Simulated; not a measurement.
**YbPb: a line through an energy map**

How does the energy of YbPb (P4/mmm, No. 123; 2 atoms in the cell) vary with strain +e along z and -e/2 along x and y, at amplitude of mode 4 (77 cm⁻¹) = −0.166 Å?

Computed with an electronic-structure code (DFT PBEsol, scalar-relativistic, plane waves, PAW, unless a step's input says otherwise).

10 further runs of the same task are left out: 1 that didn't finish, 9 set aside as unsound or not needed.

## (1) The structure to begin with

It takes space group P4/mmm (No. 123, tetragonal). The conventional cell has a = 3.514 Å, b = 3.514 Å, c = 4.438 Å, α = 90.00°, β = 90.00°, γ = 90.00°. Yb (site symmetry 4/mmm) is surrounded by 8 Pb at 3.33 Å and 4 Yb at 3.51 Å. Around Pb (site symmetry 4/mmm) lie 8 Yb at 3.33 Å and 4 Pb at 3.51 Å.

As a file:

```cif
data_structure
_symmetry_space_group_name_H-M 'P4/mmm'
_symmetry_Int_Tables_number 123
_cell_length_a 3.5143
_cell_length_b 3.5143
_cell_length_c 4.4380
_cell_angle_alpha 90.000
_cell_angle_beta 90.000
_cell_angle_gamma 90.000
_cell_volume 54.81
loop_
_atom_site_label
_atom_site_type_symbol
_atom_site_symmetry_multiplicity
_atom_site_Wyckoff_symbol
_atom_site_fract_x
_atom_site_fract_y
_atom_site_fract_z
_atom_site_occupancy
Yb1 Yb 1 a 0.00000 0.00000 0.00000 1
Pb1 Pb 1 d 0.50000 0.50000 0.50000 1
```

This cell was relaxed beforehand with the same method: volume 27.41 Å³/atom, gap on the mesh none (metal).

## (2) What is varied

The energy is mapped over a normal mode and a strain (zone-centre modes of the cell shown) (x along [1 0 0], y along [0 1 0], z along [0 0 1] of the conventional cell).

- amplitude of mode 4 (77 cm⁻¹), largest displacement in the unstrained cell: 11 values from −0.208 to 0.208 Å
- strain +e along z and -e/2 along x and y: 7 values from −7.00 to 7.00 %

Nothing else is relaxed (the pattern is fixed in fractional coordinates). Energies count from the relaxed high-symmetry cell. Points are written as (first, second).

The modes come from a phonon run on the reference cell, made beforehand.

The patterns, per unit of each coordinate (Å):

| atom | x1 | y1 | z1 |
| --- | --- | --- | --- |
| Yb1 | 1.000 | 0.000 | 0.000 |
| Pb2 | -0.835 | 0.000 | 0.000 |

## (3) Point (−0.166 Å, −7.00 %)

Input file input.yaml:

```yaml
crystal:
  lattice:
    - [3.6373067541, 0.0, 0.0]
    - [0.0, 3.6373067541, 0.0]
    - [0.0, 0.0, 4.1273386736]
  atoms:
    - { symbol: Yb, position: [-0.0473493196, 0.0, 0.0] }
    - { symbol: Pb, position: [0.5395452514, 0.5, 0.5] }
basis:
  ecutwfc: 420
kpoints:
  mp_grid: { grid: [12, 12, 10] }
hamiltonian:
  xc: pbesol
scf:
  occupations: { method: gaussian, width: 0.15 }
output:
  forces: true
  stress: true
  eigenvalues: true
  write_density: true
  write_potential: true
  elf: true
  volumetric_format: npy
```

On the command line:

```
> dft run input.yaml --threads 2 --pin off --max-ram 5120MiB --backend cpu --events-out ev --progress --plain --runs-dir out
```

Standard output (excerpt; [...] marks lines left out):

```text
Warning: RAYON_NUM_THREADS=2 ignored (pool sized by the plan → 2); use --threads N
[...]
Pseudopotentials: kind: paw
Pseudopotential: Yb, paw, valence charge 24, recommended cutoff 420 eV (normal), Yb.paw
Pseudopotential: Pb, paw, valence charge 14, recommended cutoff 420 eV (normal), Pb.paw
Functional definition: PBEsol
[...]
Crystal: 2 atoms, lattice volume = 54.605 Å³
Basis set: ecut = 420 eV, 1037 PW (Γ), exchange–correlation on 50×50×60 points (8 copies of the dense FFT grid, shifted against one another)
Bands: 23, of which v1, the nominal top of the filled ones, is band 19 counted from 1 (18 counted from 0)
Symmetry: 4 space group operations
Space group: Pmm2 (ITA 25), of the structure as read, at distance tolerance 3.8e-5 Å
k-points: 294 of 1440 (time reversal used)
[...]
SCF iter   1: F=—  HF=-25432.380551 eV  |F-HF|=—  |Δ(HF+E_count)|=         —  Δρ=4.43e-3  dr2=1.05e-2  ethr=1.77e-3  ⟨swp⟩=5.6  Hψ=29769  notcnv=0
[...]
SCF iter   8: F=-25432.375819 eV  HF=-25432.375819 eV  |F-HF|=4.18e-9  |Δ(HF+E_count)|=   6.17e-8  Δρ=3.19e-6  dr2=4.22e-9  ethr=8.68e-11  ⟨swp⟩=10.9  Hψ=59012  notcnv=0
[...]
SCF converged after 8 iterations
Free energy (F): -25432.375819 eV
[...]
E sigma→0 (E₀):  -25432.367814 eV
Entropy (-TS):   -0.016010 eV (-8.005 meV/atom)
Fermi energy:    13.305871 eV
[...]
--- Forces (eV/Å), atoms counted from 1 ---
  atom   1  Yb     0.76778840     0.00000000     0.00000000
  atom   2  Pb    -0.76778559     0.00000000     0.00000000
[...]
--- Stress (GPa, compression-positive) ---
       -0.019737       0.000000       0.000000
        0.000000       1.337507       0.000000
        0.000000       0.000000       3.208543
  P = ⅓ Tr σ = 1.5088 GPa (15.088 kbar)
--- Band table (eV; the first three rows and the last of 294) ---
  k-point 0: bands = ["-38.2690", "-10.6434", "-10.5573", "-10.5534", "-3.4775", "-3.3790", "-3.3183", "-3.2987", "-3.2968", "2.8040", "12.6689", "12.8172", "12.8208", "12.8211", "12.8544", "12.8545", "12.8582", "13.3315", "13.8117", "14.0938", "16.0816", "16.5548", "16.9710"]
[...]
```

It took 31 s on 2 threads of Arm Neoverse V2, shared host; peak memory 0.62 GiB.

Density in a lattice plane of the grid's cell (edges 3.64 and 4.13 Å, at 0.000 of the third edge), which holds Yb.

Ten even steps from '0' (0.06 e/Å³) to '9' (40.25 e/Å³):
```
6421000000000000012467
3210000000000000001234
1000000000000000000011
0000000000000000000000
0000000000000000000000
0000000000000000000000
0000000000000000000000
0000000000000000000000
0000000000000000000000
0000000000000000000000
0000000000000000000000
0000000000000000000000
0000000000000000000000
0000000000000000000000
0000000000000000000000
0000000000000000000000
1000000000000000000011
3210000000000000001234
6421000000000000012467
8521000000000000013589
```
Columns run along the first of these edges and rows up along the second, over one cell in 22 and 20 even steps from the bottom left corner. Atoms in the plane (fractional): Yb at (0.95, 0.00).

ELF in the same plane.

Ten even steps from ' ' (0.06) to '@' (0.80):
```
@@@@@@%%**--..              ..--**%%@@@@@@%%
@@@@@@##++::        ..        ::++##@@@@@@@@
@@%%##++--..      ......      ..--++##%%@@@@
****==--..      ..::::::..      ..::==++**##
--::..        ..::::----::..        ..::----
            ..::::--------::....            
          ....::------------::::....        
        ....::::--------------::::::....    
..  ......::::::------------------::::......
..........::::::::------------------::::....
..  ......::::::------------------::::......
        ....::::--------------::::::....    
          ....::------------::::....        
            ..::::--------::....            
--::..        ..::::----::..        ..::----
****==--..      ..::::::..      ..::==++**##
@@%%##++--..      ......      ..--++##%%@@@@
@@@@@@##++::        ..        ::++##@@@@@@@@
@@@@@@%%**--..              ..--**%%@@@@@@%%
%%@@@@%%**==..              ..==##@@@@@@%%##
```
Columns run along the first of these edges and rows up along the second, over one cell in 22 and 20 even steps from the bottom left corner. Atoms in the plane (fractional): Yb at (0.95, 0.00).

Both are smooth fields of the valence electrons: close to the nuclei they are not physical.

Outside the cores ELF peaks at 0.47 beside Pb, off the lines to its neighbours, 1.5 Å from Pb.

On the map this point reads 146 meV.

## (4) The run at (−0.166 Å, −4.67 %)

Input file input.yaml:

```yaml
crystal:
  lattice:
    - [3.5963650887, 0.0, 0.0]
    - [0.0, 3.5963650887, 0.0]
    - [0.0, 0.0, 4.2307440404]
  atoms:
    - { symbol: Yb, position: [-0.0473493196, 0.0, 0.0] }
    - { symbol: Pb, position: [0.5395452514, 0.5, 0.5] }
basis:
  ecutwfc: 420
kpoints:
  mp_grid: { grid: [12, 12, 10] }
hamiltonian:
  xc: pbesol
scf:
  occupations: { method: gaussian, width: 0.15 }
output:
  forces: true
  stress: true
  eigenvalues: true
```

On the command line:

```
> dft run input.yaml --threads 2 --pin off --max-ram 5120MiB --backend cpu --events-out ev --progress --plain --runs-dir out
```

Standard output (excerpt; [...] marks lines left out):

```text
Warning: RAYON_NUM_THREADS=2 ignored (pool sized by the plan → 2); use --threads N
[...]
[... 4 set-up lines as earlier in the session ...]
[...]
Crystal: 2 atoms, lattice volume = 54.720 Å³
Basis set: ecut = 420 eV, 1063 PW (Γ), exchange–correlation on 50×50×60 points (8 copies of the dense FFT grid, shifted against one another)
Bands: 23, of which v1, the nominal top of the filled ones, is band 19 counted from 1 (18 counted from 0)
[... 2 set-up lines as earlier in the session ...]
k-points: 294 of 1440 (time reversal used)
[...]
SCF iter   1: F=—  HF=-25432.401674 eV  |F-HF|=—  |Δ(HF+E_count)|=         —  Δρ=4.21e-3  dr2=9.60e-3  ethr=1.77e-3  ⟨swp⟩=5.6  Hψ=30111  notcnv=0
[...]
SCF iter   8: F=-25432.397046 eV  HF=-25432.397046 eV  |F-HF|=3.62e-9  |Δ(HF+E_count)|=   4.93e-8  Δρ=3.17e-6  dr2=4.02e-9  ethr=8.10e-11  ⟨swp⟩=5.9  Hψ=32084  notcnv=0
[...]
SCF converged after 8 iterations
Free energy (F): -25432.397046 eV
[...]
E sigma→0 (E₀):  -25432.389190 eV
Entropy (-TS):   -0.015711 eV (-7.856 meV/atom)
Fermi energy:    13.270110 eV
[...]
--- Forces (eV/Å), atoms counted from 1 ---
  atom   1  Yb     0.71494827     0.00000000     0.00000000
  atom   2  Pb    -0.71494704     0.00000000     0.00000000
[...]
--- Stress (GPa, compression-positive) ---
       -0.112228       0.000000       0.000000
        0.000000       0.971327       0.000000
        0.000000       0.000000       2.770212
  P = ⅓ Tr σ = 1.2098 GPa (12.098 kbar)
--- Band table (eV; the first three rows and the last of 294) ---
  k-point 0: bands = ["-38.3064", "-10.6878", "-10.5826", "-10.5787", "-3.5193", "-3.3969", "-3.3343", "-3.3155", "-3.3134", "2.7659", "12.5818", "12.7831", "12.7889", "12.7975", "12.8232", "12.8234", "12.8298", "13.1316", "13.7762", "13.8122", "16.2698", "16.6120", "17.1394"]
[...]
```

Wall time 20 s (2 threads of Arm Neoverse V2, shared host); peak memory 0.61 GiB.

On the map this point reads 125 meV.

## (5) Changing settings: hubbard.sites [{species: Yb, l: f, u_eff: 5.0}], hubbard.double_counting fll

Changes to input.yaml since step 4:

```diff
@@ -14,2 +14,3 @@
   xc: pbesol
+  hubbard: { sites: [{ species: Yb, l: f, u_eff: 5.0 }], double_counting: fll }
 scf:
@@ -18,3 +19,3 @@
   forces: true
+  eigenvalues: true
   stress: true
-  eigenvalues: true
```

On the command line:

```
> dft run input.yaml --threads 2 --pin off --max-ram 5120MiB --backend cpu --events-out ev --progress --plain --runs-dir out
```

Standard output (excerpt; [...] marks lines left out):

```text
Warning: RAYON_NUM_THREADS=2 ignored (pool sized by the plan → 2); use --threads N
Yb: projections on atomic orbitals take those of the free atom [Kr 4d10] 4f14 5s2 5p6 5d0 6s2, of charge +0.00 (hamiltonian.pseudopotentials.projection_atoms); the dataset's partial waves leave at most 1.5e-4 of an orbital's norm unspanned inside its sphere
Pb: projections on atomic orbitals take those of the free atom [Xe 4f14] 5d10 6s2 6p2, of charge +0.00 (hamiltonian.pseudopotentials.projection_atoms); the dataset's partial waves leave at most 2.1e-5 of an orbital's norm unspanned inside its sphere
[...]
[... 4 set-up lines as earlier in the session ...]
[...]
Crystal: 2 atoms, lattice volume = 54.720 Å³
[...]
k-points: 294 of 1440 (time reversal used)
[...]
SCF iter   1: F=—  HF=-25432.205596 eV  |F-HF|=—  |Δ(HF+E_count)|=         —  Δρ=3.74e-2  dr2=7.15e-1  ethr=1.88e-3  ⟨swp⟩=1.0  Hψ=38313  notcnv=0
[...]
SCF iter  10: F=-25432.061230 eV  HF=-25432.061230 eV  |F-HF|=8.25e-9  |Δ(HF+E_count)|=   3.00e-8  Δρ=5.60e-6  dr2=2.07e-8  ethr=2.63e-10  ⟨swp⟩=8.1  Hψ=41172  notcnv=0
[...]
SCF converged after 10 iterations
Free energy (F): -25432.061230 eV
[...]
E sigma→0 (E₀):  -25432.055771 eV
Entropy (-TS):   -0.010917 eV (-5.459 meV/atom)
Fermi energy:    13.149215 eV
[...]
--- Forces (eV/Å), atoms counted from 1 ---
  atom   1  Yb     0.76747779     0.00000000     0.00000000
  atom   2  Pb    -0.76753130     0.00000000     0.00000000
[...]
--- Stress (GPa, compression-positive) ---
        1.135527       0.000000       0.000000
        0.000000       2.246362       0.000000
        0.000000       0.000000       4.416944
  P = ⅓ Tr σ = 2.5996 GPa (25.996 kbar)
--- Band table (eV; the first three rows and the last of 294) ---
[... band rows left out ...]
[...]
Occupation matrices written to <dir>
```

Wall time 28 s (2 threads of Arm Neoverse V2, shared host); peak memory 0.88 GiB.

| run | ending | energy change | pressure (GPa) | gap (eV) | force (eV/Å) | cycles | time |
| --- | --- | --- | --- | --- | --- | --- | --- |
| step 4 | converged | 0 | 1.2 | 0.00 | 0.71 | 8 | 20 s |
| variant | converged | +167.9 meV/atom (U changed: no physical gain or loss) | 2.6 | 0.00 | 0.77 | 10 | 28 s |

Changing the Hubbard U moves the energy by +167.9 meV/atom, and the pressure goes from 1.2 to 2.6 GPa and the largest force goes from 0.71 to 0.77 eV/Å. The U term adds an energy of its own, so the shift says nothing about which run is better. Cost: 10 SCF cycles against 8.

[end of part 1 of 2]
